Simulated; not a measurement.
**F2GeH2O2: molecular dynamics**

Purpose: to follow the molecule's vibrations and see whether its bonds hold. The start is relaxed first. Runs: 150 steps of 0.5 fs under a Nosé-Hoover thermostat at 500 K; 150 steps of 0.5 fs at constant energy, with velocities drawn for 700 K. SMILES of the start: [OH][Ge]([OH])([F])[F].

Method: RKS PBE/def2-SVP.

## 1. The structure to begin with

Bond lengths: Ge1–F2 1.680 Å, Ge1–O3 1.770 Å, O3–H4 1.010 Å, Ge1–O5 1.769 Å, O5–H6 1.010 Å, Ge1–F7 1.679 Å. Angles: F2–Ge1–O3 109.4°, F2–Ge1–O5 109.5°, F2–Ge1–F7 109.5°, O3–Ge1–O5 109.5°, O3–Ge1–F7 109.5°, O5–Ge1–F7 109.5°, Ge1–O3–H4 109.5°, Ge1–O5–H6 109.5°.

Structure file:

```xyz
7

Ge    0.0000    0.0000    0.0000
F     0.0000    0.0000    1.6800
O     1.6691    0.0000   -0.5894
H     1.9855   -0.9521   -0.7061
O    -0.8337    1.4443   -0.5894
H    -1.7915    1.2136   -0.8118
F    -0.7913   -1.3709   -0.5594
```

## 2. Relaxing the start

input.yaml

```yaml
crystal:
  periodic: [false, false, false]
  atoms:
    - { symbol: Ge, position_ang: [0.0, 0.0, 0.0] }
    - { symbol: F, position_ang: [0.0, 0.0, 1.68] }
    - { symbol: O, position_ang: [1.6691, 0.0, -0.5894] }
    - { symbol: H, position_ang: [1.9855, -0.9521, -0.7061] }
    - { symbol: O, position_ang: [-0.8337, 1.4443, -0.5894] }
    - { symbol: H, position_ang: [-1.7915, 1.2136, -0.8118] }
    - { symbol: F, position_ang: [-0.7913, -1.3709, -0.5594] }
basis:
  gaussian: { orbitals: def2-SVP }
hamiltonian:
  xc: pbe
relax:
  f_tol: 0.02
  max_steps: 40
```

Launch:

```
dft run input.yaml --threads 2 --pin off --max-ram 3072MiB --backend cpu --events-out ev --progress --plain --runs-dir out
```

Log (excerpt; [...] marks lines left out):

```text
Warning: RAYON_NUM_THREADS=2 ignored (pool sized by the plan → 2); use --threads N
[...]
Functional definition: PBE
[...]
1049 factors; their error is unknown
[...]
mean field -66049.13081578 eV, -2427.2607877711 hartree, gradient 1.8e-5 eV, S^2 0.000000; 0 other end points of the search recorded, 0 dependent functions left out
[...]
reference -66049.13084447 eV, -2427.2607888255 hartree; 34, 34 occupied and 64, 64 virtual orbitals, 1049 factors
relax step   1: F+E_penalty+E_count = -66049.13081578 eV  Δ(F+E_penalty+E_count) = +0.000e0 eV  max|allowed force component| = 2.051e0 eV/Å  Δτ_max = 0.0000 Å  (27 SCF iters, accepted)
[...]
relax step   4: F+E_penalty+E_count = -66049.32720860 eV  Δ(F+E_penalty+E_count) = -3.057e-3 eV  max|allowed force component| = 6.357e-2 eV/Å  Δτ_max = 0.0171 Å  (26 SCF iters, accepted)
[...]
relax step   7: F+E_penalty+E_count = -66049.35346627 eV  Δ(F+E_penalty+E_count) = -2.993e-3 eV  max|allowed force component| = 6.363e-2 eV/Å  Δτ_max = 0.1268 Å  (28 SCF iters, accepted)
[...]
relax step  10: F+E_penalty+E_count = -66049.35639183 eV  Δ(F+E_penalty+E_count) = -4.342e-4 eV  max|allowed force component| = 1.639e-2 eV/Å  Δτ_max = 0.0230 Å  (25 SCF iters, accepted)
[...]
relax step  12: F+E_penalty+E_count = -66049.35653823 eV  Δ(F+E_penalty+E_count) = -9.024e-5 eV  max|allowed force component| = 3.559e-2 eV/Å  Δτ_max = 0.0065 Å  (26 SCF iters, accepted)
[...]
relax step  13: F+E_penalty+E_count = -66049.35658819 eV  Δ(F+E_penalty+E_count) = -4.995e-5 eV  max|allowed force component| = 1.610e-3 eV/Å  Δτ_max = 0.0030 Å  (23 SCF iters, accepted)
1049 factors; their error is unknown
[...]
mean field -66049.35658819 eV, -2427.2690847539 hartree, gradient 2.4e-5 eV, S^2 0.000000; 1 other end points of the search recorded, 0 dependent functions left out
[...]
reference -66049.35661674 eV, -2427.2690858031 hartree; 34, 34 occupied and 64, 64 virtual orbitals, 1049 factors
Total energy: -66049.35661674 eV, -2427.2690858031 hartree
Atom 0 at    -0.026377    -0.054294    -0.132093 Å, force     0.000758     0.000754    -0.001510 eV/Å
Atom 1 at     0.124643    -0.146873     1.602183 Å, force    -0.000049     0.000008     0.001610 eV/Å
Atom 2 at     1.573894    -0.139857    -0.855935 Å, force    -0.000776     0.000071     0.000357 eV/Å
Atom 3 at     2.176043    -0.655270    -0.284990 Å, force     0.000450     0.000178    -0.000254 eV/Å
Atom 4 at    -0.802111     1.427195    -0.675700 Å, force     0.000727    -0.000249     0.000094 eV/Å
Atom 5 at    -1.772791     1.317931    -0.681775 Å, force    -0.000433     0.000361    -0.000065 eV/Å
Atom 6 at    -1.035202    -1.413933    -0.547790 Å, force    -0.000677    -0.001123    -0.000233 eV/Å
Dipole moment:    -0.010193    -0.017516     0.015157 e Å
```

Run time: 22 s. Hardware: 2 threads of Arm Neoverse V1, shared host; peak memory 0.12 GiB.

Step by step:

| step | energy from step 1 (eV) | largest force component (eV/Å) |
| --- | --- | --- |
| 1 | 0.0000 | 2.0505 |
| 2 | -0.1524 | 1.0464 |
| 3 | -0.1933 | 0.1311 |
| 4 | -0.1964 | 0.0636 |
| 5 | -0.2015 | 0.3127 |
| 6 | -0.2197 | 0.0580 |
| 7 | -0.2226 | 0.0636 |
| 8 | -0.2251 | 0.0174 |
| 9x | -0.2241 | 0.2558 |
| 10 | -0.2256 | 0.0164 |
| 11 | -0.2256 | 0.0751 |
| 12 | -0.2257 | 0.0356 |
| 13 | -0.2258 | 0.0016 |

Step 1 is the start. 1 step was tried and not accepted (9; marked x where the table lists them).

After: Bond lengths: Ge1–F2 1.743 Å, Ge1–O3 1.758 Å, O3–H4 0.977 Å, Ge1–O5 1.758 Å, O5–H6 0.977 Å, Ge1–F7 1.743 Å. Angles: F2–Ge1–O3 109.2°, F2–Ge1–O5 113.0°, F2–Ge1–F7 104.2°, O3–Ge1–O5 108.4°, O3–Ge1–F7 113.0°, O5–Ge1–F7 109.2°, Ge1–O3–H4 110.2°, Ge1–O5–H6 110.2°.

## 3. Run 1

150 steps of 0.5 fs under a Nosé-Hoover thermostat at 500 K, from the relaxed start.

input.yaml

```yaml
crystal:
  periodic: [false, false, false]
  atoms:
    - { symbol: Ge, position_ang: [-0.026377, -0.054294, -0.132093] }
    - { symbol: F, position_ang: [0.124643, -0.146873, 1.602183] }
    - { symbol: O, position_ang: [1.573894, -0.139857, -0.855935] }
    - { symbol: H, position_ang: [2.176043, -0.65527, -0.28499] }
    - { symbol: O, position_ang: [-0.802111, 1.427195, -0.6757] }
    - { symbol: H, position_ang: [-1.772791, 1.317931, -0.681775] }
    - { symbol: F, position_ang: [-1.035202, -1.413933, -0.54779] }
basis:
  gaussian: { orbitals: def2-SVP }
hamiltonian:
  xc: pbe
md:
  timestep: 0.5
  n_steps: 150
  ensemble: nvt_nose_hoover
  temperature: 500.0
  initial_velocities: maxwell_boltzmann
  seed: 9062
  nose_hoover: { tau: 3.0, chain_length: 1 }
```

Launch:

```
dft run input.yaml --threads 2 --pin off --max-ram 3072MiB --backend cpu --events-out ev --progress --plain --runs-dir out
```

Log (excerpt; [...] marks lines left out):

```text
Warning: RAYON_NUM_THREADS=2 ignored (pool sized by the plan → 2); use --threads N
[...]
[... 1 set-up line as earlier in the session ...]
[...]
1049 factors; their error is unknown
[...]
mean field -66049.35659001 eV, -2427.2690848211 hartree, gradient 7.1e-6 eV, S^2 0.000000; 0 other end points of the search recorded, 0 dependent functions left out
[...]
reference -66049.35661864 eV, -2427.2690858733 hartree; 34, 34 occupied and 64, 64 virtual orbitals, 1049 factors
md step     0: t =     0.00 fs  T =   500.0 K  F+E_penalty+E_count = -66049.35659001 eV  E_kin = 0.323150 eV  conserved = -66049.03344001 eV  (27 SCF iters)
[...]
md step    19: t =     9.50 fs  T =   524.7 K  F+E_penalty+E_count = -66049.06663719 eV  E_kin = 0.339086 eV  conserved = -66049.03288171 eV  (28 SCF iters)
[...]
md step    38: t =    19.00 fs  T =   420.8 K  F+E_penalty+E_count = -66048.82970721 eV  E_kin = 0.271959 eV  conserved = -66049.03253619 eV  (28 SCF iters)
[...]
md step    57: t =    28.50 fs  T =   494.4 K  F+E_penalty+E_count = -66049.02340341 eV  E_kin = 0.319518 eV  conserved = -66049.03246979 eV  (27 SCF iters)
[...]
md step    74: t =    37.00 fs  T =   451.3 K  F+E_penalty+E_count = -66048.99733587 eV  E_kin = 0.291665 eV  conserved = -66049.03269947 eV  (27 SCF iters)
md step    75: t =    37.50 fs  T =   451.0 K  F+E_penalty+E_count = -66048.96445469 eV  E_kin = 0.291499 eV  conserved = -66049.03226428 eV  (27 SCF iters)
```

## 4. More of the same log: dynamics from the start

Output, continued (excerpt; [...] marks lines left out):

```text
md step    76: t =    38.00 fs  T =   455.2 K  F+E_penalty+E_count = -66048.93285646 eV  E_kin = 0.294207 eV  conserved = -66049.03194986 eV  (27 SCF iters)
[...]
md step    94: t =    47.00 fs  T =   587.4 K  F+E_penalty+E_count = -66048.56147581 eV  E_kin = 0.379617 eV  conserved = -66049.03017944 eV  (26 SCF iters)
[...]
md step   112: t =    56.00 fs  T =   330.4 K  F+E_penalty+E_count = -66049.03161703 eV  E_kin = 0.213543 eV  conserved = -66049.03238421 eV  (27 SCF iters)
[...]
md step   130: t =    65.00 fs  T =   443.6 K  F+E_penalty+E_count = -66049.17202895 eV  E_kin = 0.286684 eV  conserved = -66049.03254040 eV  (28 SCF iters)
[...]
md step   148: t =    74.00 fs  T =   580.3 K  F+E_penalty+E_count = -66048.98997364 eV  E_kin = 0.375031 eV  conserved = -66049.03193033 eV  (27 SCF iters)
[...]
md step   149: t =    74.50 fs  T =   602.5 K  F+E_penalty+E_count = -66048.98259414 eV  E_kin = 0.389394 eV  conserved = -66049.03201549 eV  (27 SCF iters)
[...]
md step   150: t =    75.00 fs  T =   631.0 K  F+E_penalty+E_count = -66048.98309967 eV  E_kin = 0.407792 eV  conserved = -66049.03229020 eV  (28 SCF iters)
Total energy: -66048.98312810 eV, -2427.2553603490 hartree
Atom 0 at    -0.012394    -0.041546    -0.151386 Å, force    -1.731976    -0.569773     1.606212 eV/Å
Atom 1 at     0.086696    -0.227825     1.699238 Å, force    -0.058395     0.457747    -2.384595 eV/Å
Atom 2 at     1.586643    -0.070137    -0.878115 Å, force     0.506912    -0.837495     0.461439 eV/Å
Atom 3 at     2.128915    -0.792956    -0.447430 Å, force    -0.517558     0.724323    -0.457463 eV/Å
Atom 4 at    -0.803594     1.483567    -0.768693 Å, force    -0.505264    -1.044415     1.316352 eV/Å
Atom 5 at    -1.670924     1.614138    -0.265456 Å, force     1.167536    -0.233025    -0.695487 eV/Å
Atom 6 at    -1.063103    -1.496312    -0.487569 Å, force     1.138746     1.502637     0.153541 eV/Å
Dipole moment:     0.085230     0.067542     0.024282 e Å
```

Wall time 3.6 min (2 threads of Arm Neoverse V1, shared host); peak memory 0.12 GiB.

## 5. What the atoms did

One step in 6; energies are changes from step 0:

| time (fs) | T (K) | potential energy change (meV/atom) | conserved energy change (meV/atom) |
| --- | --- | --- | --- |
| 0.0 | 500 | 0.0 | 0.00 |
| 3.0 | 428 | 8.7 | 0.10 |
| 6.0 | 405 | 22.2 | 0.11 |
| 9.0 | 503 | 37.6 | 0.05 |
| 12.0 | 599 | 62.4 | 0.25 |
| 15.0 | 633 | 72.2 | 0.19 |
| 18.0 | 483 | 73.0 | 0.06 |
| 21.0 | 392 | 76.4 | 0.22 |
| 24.0 | 592 | 64.1 | 0.16 |
| 27.0 | 639 | 48.5 | 0.03 |
| 30.0 | 401 | 45.1 | 0.15 |
| 33.0 | 337 | 42.0 | 0.10 |
| 36.0 | 433 | 44.6 | 0.01 |
| 39.0 | 503 | 66.9 | 0.21 |
| 42.0 | 543 | 95.4 | 0.32 |
| 45.0 | 622 | 106.5 | 0.16 |
| 48.0 | 671 | 103.9 | 0.38 |
| 51.0 | 540 | 76.1 | 0.24 |
| 54.0 | 396 | 52.6 | 0.04 |
| 57.0 | 370 | 40.1 | 0.11 |
| 60.0 | 500 | 28.0 | 0.11 |
| 63.0 | 566 | 20.5 | 0.01 |
| 66.0 | 422 | 26.8 | 0.09 |
| 69.0 | 376 | 35.0 | 0.14 |
| 72.0 | 541 | 39.9 | 0.05 |
| 75.0 | 631 | 53.4 | 0.16 |

time (fs), T (K) and a bar:
```
      0.0        500 ############
      3.5        433 #######
      6.5        392 ####
     10.0        535 ##############
     13.0        690 #########################
     16.5        508 ############
     19.5        388 ####
     23.0        574 #################
     26.0        638 ######################
     29.5        417 ######
     32.5        357 ##
     36.0        433 #######
     39.0        503 ############
     42.5        505 ############
     45.5        615 ####################
     49.0        758 ##############################
     52.0        442 ########
     55.5        332 
     58.5        468 ##########
     62.0        572 #################
     65.0        444 ########
     68.5        386 ####
     71.5        514 #############
     75.0        631 #####################
```

[end of part 1 of 2]
